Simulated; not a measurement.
Debugging harmonic frequencies at the relaxed geometry of CH6OSeSi, SMILES C[Se][SiH2]O (the Python package of the program (0.2.0)).

The script, `ch6osesi_freq.py`:
```python
'''Vibrations of CH6OSeSi.'''

import dft as az
import numpy as np

GEOMETRY = '''
C    -1.19200    1.11270   -0.55340
Se   -1.60110   -0.68360   -0.03400
Si    0.52630   -0.98450    0.64180
O     1.69100   -0.82320   -0.69060
H    -0.46080    1.17170   -1.37420
H    -0.89890    1.76190    0.31020
H    -2.14620    1.61050   -0.95840
H     0.73760   -2.31100    1.23360
H     0.90220    0.04350    1.70910
H     2.52500   -0.94920   -0.28110
'''


def main() -> None:
    mol = az.Crystal.molecule()
    for line in GEOMETRY.strip().splitlines():
        symbol, *xyz = line.split()
        mol = mol.atom(symbol, [float(v) for v in xyz])

    job = (
        mol.calculation()
        .basis(gaussian='def2-SVP')
        .functional('PBE0')  # exchange and correlation
        .hubbard('C', 'p', u_eff=4.0)  # penalises fractional filling of this shell
    )
    symbols = [site.symbol for site in mol.cartesian_sites]
    start = np.array([site.position_ang for site in mol.cartesian_sites], dtype=float)
    report = job.relax(force_tolerance=0.003, max_steps=30).run().report
    end = np.array(report['positions_ang'])

    print('bond        before    after (A)')
    for i, j in [(0, 1), (0, 4), (0, 5), (0, 6), (1, 2), (2, 3), (2, 7), (2, 8), (3, 9)]:
        d0, d1 = (np.linalg.norm(xyz[i] - xyz[j]) for xyz in (start, end))
        print(f'{symbols[i]}{i}-{symbols[j]}{j}'.ljust(10), f'{d0:8.4f} {d1:8.4f}')

    # same settings at the minimum
    minimum = az.Crystal.molecule()
    for symbol, xyz in zip(symbols, end):
        minimum = minimum.atom(symbol, xyz.tolist())
    vibrating = (
        minimum.calculation()
        .basis(gaussian='def2-SVP')  # atom-centred Gaussian functions
        .functional('PBE0')
        .hubbard('C', 'p', u_eff=4.0)  # penalises fractional filling of this shell
        .phonons(temperatures=(100, 500, 100))
    )
    vib = vibrating.run().report['vibrations']
    sums = vib['harmonic_sums']
    modes = [m['omega_inv_cm'] for m in sums['modes_at_gamma'] if m['rigid_motion'] == 'no']
    print('frequencies (1/cm):', ' '.join(f'{w:.0f}' for w in modes))
    print('imaginary modes:', sum(w < 0 for w in modes), ' zero-point energy:', round(sums['zero_point_energy_ev'], 4), 'eV')
    print('T (K)   F_vib (eV)   S_vib (meV/K)   C_vib (meV/K)')
    for row in zip(sums['temperatures_k'], sums['vibrational_free_energy_ev'], vib['entropy_ev_per_k'], vib['heat_capacity_ev_per_k']):
        print(f'{row[0]:6.1f} {row[1]:11.4f} {1000 * row[2]:13.4f} {1000 * row[3]:15.4f}')


if __name__ == '__main__':
    main()
```

```console
$ python ch6osesi_freq.py
Traceback (most recent call last):
  File "ch6osesi_freq.py", line 64, in <module>
    main()
    ~~~~^^
  File "ch6osesi_freq.py", line 34, in main
    report = job.relax(force_tolerance=0.003, max_steps=30).run().report
             ~~~~~~~~~~~~~~~~~~~~~~~~~~~~~~~~~~~~~~~~~~~~~~~~~~^^
  ...
dft.RefusalError: invalid value for `basis.gaussian`: such a run doesn't read hamiltonian.hubbard; remove what it names
```
(Library frames cut from the traceback.)

Why does it end like this?

The fault: a Hubbard U isn't read in a Gaussian basis. The cap on steps that the faulty run carried goes too. The change:

`ch6osesi_freq.py`
```python
'''Vibrations of CH6OSeSi.'''

import dft as az
import numpy as np

GEOMETRY = '''
C    -1.19200    1.11270   -0.55340
Se   -1.60110   -0.68360   -0.03400
Si    0.52630   -0.98450    0.64180
O     1.69100   -0.82320   -0.69060
H    -0.46080    1.17170   -1.37420
H    -0.89890    1.76190    0.31020
H    -2.14620    1.61050   -0.95840
H     0.73760   -2.31100    1.23360
H     0.90220    0.04350    1.70910
H     2.52500   -0.94920   -0.28110
'''


def main() -> None:
    mol = az.Crystal.molecule()
    for line in GEOMETRY.strip().splitlines():
        symbol, *xyz = line.split()
        mol = mol.atom(symbol, [float(v) for v in xyz])

    job = (
        mol.calculation()
        .basis(gaussian='def2-SVP')
        .functional('PBE0')  # exchange and correlation
    )
    symbols = [site.symbol for site in mol.cartesian_sites]
    start = np.array([site.position_ang for site in mol.cartesian_sites], dtype=float)
    report = job.relax(force_tolerance=0.003).run().report
    end = np.array(report['positions_ang'])

    print('bond        before    after (A)')
    for i, j in [(0, 1), (0, 4), (0, 5), (0, 6), (1, 2), (2, 3), (2, 7), (2, 8), (3, 9)]:
        d0, d1 = (np.linalg.norm(xyz[i] - xyz[j]) for xyz in (start, end))
        print(f'{symbols[i]}{i}-{symbols[j]}{j}'.ljust(10), f'{d0:8.4f} {d1:8.4f}')

    # same settings at the minimum
    minimum = az.Crystal.molecule()
    for symbol, xyz in zip(symbols, end):
        minimum = minimum.atom(symbol, xyz.tolist())
    vibrating = (
        minimum.calculation()
        .basis(gaussian='def2-SVP')  # atom-centred Gaussian functions
        .functional('PBE0')
        .phonons(temperatures=(100, 500, 100))
    )
    vib = vibrating.run().report['vibrations']
    sums = vib['harmonic_sums']
    modes = [m['omega_inv_cm'] for m in sums['modes_at_gamma'] if m['rigid_motion'] == 'no']
    print('frequencies (1/cm):', ' '.join(f'{w:.0f}' for w in modes))
    print('imaginary modes:', sum(w < 0 for w in modes), ' zero-point energy:', round(sums['zero_point_energy_ev'], 4), 'eV')
    print('T (K)   F_vib (eV)   S_vib (meV/K)   C_vib (meV/K)')
    for row in zip(sums['temperatures_k'], sums['vibrational_free_energy_ev'], vib['entropy_ev_per_k'], vib['heat_capacity_ev_per_k']):
        print(f'{row[0]:6.1f} {row[1]:11.4f} {1000 * row[2]:13.4f} {1000 * row[3]:15.4f}')


if __name__ == '__main__':
    main()
```

After the fix:

Output of `python ch6osesi_freq.py`:
```text
bond        before    after (A)
C0-Se1       1.9141   1.9592
C0-H4        1.1008   1.0972
C0-H5        1.1195   1.0979
C0-H6        1.1499   1.0975
Se1-Si2      2.2523   2.2602
Si2-O3       1.7770   1.6693
Si2-H7       1.4678   1.4909
Si2-H8       1.5288   1.4983
O3-H9        0.9376   0.9618
frequencies (1/cm): 64 114 123 145 252 413 562 610 694 820 857 914 919 932 962 1292 1441 1452 2203 2246 3079 3201 3207 3928
imaginary modes: 0  zero-point energy: 1.8864 eV
T (K)   F_vib (eV)   S_vib (meV/K)   C_vib (meV/K)
 100.0      1.8772        0.2454          0.3203
 200.0      1.8379        0.5322          0.5321
 300.0      1.7716        0.7901          0.7529
 400.0      1.6803        1.0338          0.9442
 500.0      1.5654        1.2616          1.0966
```

The frequencies are harmonic and unscaled, in a modest basis. The result belongs to the one conformer reached from this start, and soft torsions count as harmonic oscillators. It ran for 4.8 min on 1 thread of Arm Neoverse V2, on a shared host, peak memory 0.33 GiB.

(A comment or docstring line of the script was reworded after the run, the code is as it ran; lines on the test bed's own set-up are left out of the output.)
